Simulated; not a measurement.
C2H5NSi, SMILES [SiH3]C1=NC1, harmonic frequencies at the relaxed geometry

Program: an electronic-structure code, Python API.

Input file `c2h5nsi.xyz`:
```text
9

Si   -0.27330    1.09040   -0.72440
C     0.33920   -0.11500    0.27680
N     1.27660   -0.40020    1.03780
C     0.28240   -1.40840    0.78530
H    -1.59020    0.69070   -1.39580
H    -0.66450    2.39980   -0.00350
H     0.59580    1.53220   -1.85750
H     0.55600   -2.24870    0.18780
H    -0.43340   -1.58720    1.67640
```

Interactive session:
```pycon
>>> import itertools
>>> import dft as az
>>> from ase.data import atomic_numbers, covalent_radii
>>> import numpy as np
>>> BASIS = "6-31G*"
>>> FUNCTIONAL = "b3lyp"
>>> molecule = az.Crystal.molecule_from_extxyz("c2h5nsi.xyz")
>>> base = (
...     molecule.calculation()
...     .basis(gaussian=BASIS)
...     .functional(FUNCTIONAL)
... )
>>> symbols = [site.symbol for site in molecule.cartesian_sites]
>>> start = np.array([site.position_ang for site in molecule.cartesian_sites], dtype=float)
>>> report = base.relax(force_tolerance=0.003).run(threads=1, pin="off").report
>>> end = np.array(report["positions_ang"])
>>> # pairs closer than 1.2 times the sum of covalent radii, before or after
>>> radius = [covalent_radii[atomic_numbers[s]] for s in symbols]
>>> span = lambda where, i, j: np.linalg.norm(where[i] - where[j])
>>> bonded = [(i, j) for i, j in itertools.combinations(range(len(symbols)), 2) if min(span(start, i, j), span(end, i, j)) < 1.2 * (radius[i] + radius[j])]
>>> print("pair        before    after (A)")
pair        before    after (A)
>>> for i, j in bonded:
...     print(f"{symbols[i]}{i}-{symbols[j]}{j}".ljust(10), f"{span(start, i, j):8.4f} {span(end, i, j):8.4f}")
...
Si0-C1       1.6824   1.8680
Si0-H4       1.5313   1.4843
Si0-H5       1.5451   1.4831
Si0-H6       1.4948   1.4844
C1-N2        1.2406   1.2668
C1-C3        1.3909   1.4704
N2-C3        1.4383   1.5229
C3-H7        1.0668   1.0893
C3-H8        1.1569   1.0893
>>> for first, second in list(itertools.combinations(bonded, 2)):
...     shared = set(first) & set(second)
...     if shared and symbols[(j := shared.pop())] != "H":
...         i, k = sorted((set(first) | set(second)) - {j})
...         u, v = end[i] - end[j], end[k] - end[j]
...         angle = np.degrees(np.arccos(np.clip(u @ v / np.linalg.norm(u) / np.linalg.norm(v), -1, 1)))
...         print(f"final angle {symbols[i]}{i}-{symbols[j]}{j}-{symbols[k]}{k}: {angle:.2f} deg")
...
final angle C1-Si0-H4: 108.28 deg
final angle C1-Si0-H5: 109.67 deg
final angle C1-Si0-H6: 108.28 deg
final angle Si0-C1-N2: 140.60 deg
final angle Si0-C1-C3: 152.27 deg
final angle H4-Si0-H5: 110.61 deg
final angle H4-Si0-H6: 109.33 deg
final angle H5-Si0-H6: 110.60 deg
final angle N2-C1-C3: 67.13 deg
final angle C1-N2-C3: 62.83 deg
final angle C1-C3-N2: 50.04 deg
final angle C1-C3-H7: 120.52 deg
final angle C1-C3-H8: 120.51 deg
final angle N2-C3-H7: 116.61 deg
final angle N2-C3-H8: 116.60 deg
final angle H7-C3-H8: 115.72 deg
>>> # frequencies need a stationary point, so they are taken at the relaxed geometry
>>> minimum = az.Crystal.molecule()
>>> for symbol, place in zip(symbols, end):
...     minimum = minimum.atom(symbol, place.tolist())
...
>>> vibrating = (
...     minimum.calculation()
...     .basis(gaussian=BASIS)
...     .functional(FUNCTIONAL)
...     .phonons(temperatures=(100, 500, 100))
... )
>>> vib = vibrating.run(threads=1, pin="off").report["vibrations"]
>>> sums = vib["harmonic_sums"]
>>> modes = [m["omega_inv_cm"] for m in sums["modes_at_gamma"] if m["rigid_motion"] == "no"]
>>> for number, w in enumerate(modes, start=1):
...     print(f"mode {number:2d} {w:9.1f} 1/cm {w / 8065.544 * 1000:8.2f} meV")
...
mode  1     103.8 1/cm    12.87 meV
mode  2     210.0 1/cm    26.04 meV
mode  3     247.0 1/cm    30.63 meV
mode  4     488.6 1/cm    60.58 meV
mode  5     655.3 1/cm    81.24 meV
mode  6     672.8 1/cm    83.42 meV
mode  7     838.7 1/cm   103.98 meV
mode  8     927.4 1/cm   114.98 meV
mode  9     942.8 1/cm   116.89 meV
mode 10     949.1 1/cm   117.68 meV
mode 11     998.9 1/cm   123.85 meV
mode 12    1016.1 1/cm   125.98 meV
mode 13    1128.7 1/cm   139.94 meV
mode 14    1210.4 1/cm   150.07 meV
mode 15    1536.4 1/cm   190.48 meV
mode 16    1769.8 1/cm   219.42 meV
mode 17    2263.7 1/cm   280.67 meV
mode 18    2273.1 1/cm   281.83 meV
mode 19    2281.7 1/cm   282.90 meV
mode 20    3109.6 1/cm   385.54 meV
mode 21    3194.3 1/cm   396.04 meV
>>> print("imaginary modes:", sum(w < 0 for w in modes), " zero-point energy:", round(sums["zero_point_energy_ev"], 4), "eV")
imaginary modes: 0  zero-point energy: 1.6625 eV
>>> print("T (K)   F_vib (eV)   S_vib (meV/K)   C_vib (meV/K)")
T (K)   F_vib (eV)   S_vib (meV/K)   C_vib (meV/K)
>>> for row in zip(sums["temperatures_k"], sums["vibrational_free_energy_ev"], vib["entropy_ev_per_k"], vib["heat_capacity_ev_per_k"]):
...     print(f"{row[0]:6.1f} {row[1]:11.4f} {1000 * row[2]:13.4f} {1000 * row[3]:15.4f}")
...
 100.0      1.6596        0.0891          0.1522
 200.0      1.6430        0.2444          0.3185
 300.0      1.6104        0.4106          0.5175
 400.0      1.5606        0.5861          0.7071
 500.0      1.4931        0.7616          0.8669
```

Caveats:
- The frequencies are harmonic and unscaled, in a modest basis.
- b3lyp holds the VWN-RPA fit, as in Gaussian; the form of ORCA and Turbomole is b3lyp5.
- Run time: 2.9 min on 1 thread of Arm Neoverse V1 (shared host), peak memory 0.24 GiB.
